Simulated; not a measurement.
A first try at a test of scalar relativity of AlCl, using the Python package of the program (0.2.0).

The cells in order, each with its output:

In [1]:
```python
import dft as az
import numpy as np
```

In [2]:
```python
geometry_ang = [
    ('Al', (0.0, 0.0, 0.0)),
]
mol = az.Crystal.molecule()
for symbol, xyz in geometry_ang:
    mol = mol.atom(symbol, xyz)
```

In [3]:
```python
job = mol.calculation().functional('hf').forces()
sets = {'none': 'cc-pVTZ', 'scalar': 'cc-pVTZ-DK'}
found = {kind: job.basis(gaussian=basis).pseudopotentials(relativity=kind).run().report for kind, basis in sets.items()}
for kind, each in found.items():
    dipole = 4.803205 * np.linalg.norm(each['charge_distribution']['dipole_moment_e_ang'])
    print(f'{kind:7s} E = {each["free_energy_ev"]:.4f} eV  dipole {dipole:.3f} D  largest force {np.abs(each["forces_ev_ang"]).max():.4f} eV/A')
print(f'relativity lowers the total energy by {found["none"]["free_energy_ev"] - found["scalar"]["free_energy_ev"]:.3f} eV')
```
```text
none    E = -6581.7576 eV  dipole 0.000 D  largest force 0.0000 eV/A
scalar  E = -6593.6084 eV  dipole 0.000 D  largest force 0.0000 eV/A
relativity lowers the total energy by 11.851 eV
```

The session ran to its end, but the result can't be trusted. Why?

The fault: an atom is missing. The change:

```diff
--- before
+++ after
@@
     ('Al', (0.0, 0.0, 0.0)),
+    ('Cl', (0.0, 0.0, 2.165)),
 ]
```

Notebook, run cell by cell (the value of a cell's last expression is shown):

(earlier cells as before)

In [2]:
```python
geometry_ang = [
    ('Al', (0.0, 0.0, 0.0)),
    ('Cl', (0.0, 0.0, 2.165)),
]
mol = az.Crystal.molecule()
for symbol, xyz in geometry_ang:
    mol = mol.atom(symbol, xyz)
```

In [3]:
```python
job = mol.calculation().functional('hf').forces()
sets = {'none': 'cc-pVTZ', 'scalar': 'cc-pVTZ-DK'}
found = {kind: job.basis(gaussian=basis).pseudopotentials(relativity=kind).run().report for kind, basis in sets.items()}
for kind, each in found.items():
    dipole = 4.803205 * np.linalg.norm(each['charge_distribution']['dipole_moment_e_ang'])
    print(f'{kind:7s} E = {each["free_energy_ev"]:.4f} eV  dipole {dipole:.3f} D  largest force {np.abs(each["forces_ev_ang"]).max():.4f} eV/A')
print(f'relativity lowers the total energy by {found["none"]["free_energy_ev"] - found["scalar"]["free_energy_ev"]:.3f} eV')
```
```text
none    E = -19089.0781 eV  dipole 1.695 D  largest force 0.1047 eV/A
scalar  E = -19139.2630 eV  dipole 1.715 D  largest force 0.1076 eV/A
relativity lowers the total energy by 50.185 eV
```

Reading the output:
- Total energies depend on the basis set; only differences at equal settings carry meaning.
- The geometry is a force-field or estimated start, not a minimum of this method. The basis set changes with the Hamiltonian (a set recontracted for scalar relativity), and most of the change in the total lies in the cores.
- The spin state was assumed, and another may lie lower.
- Wall time of the script: 1.1 s on 1 thread of Intel(R) Xeon(R) 6975P-C (Granite Rapids), with other jobs on the host, peak memory 0.16 GiB.

(Lines on the test bed's own set-up are left out of the output.)
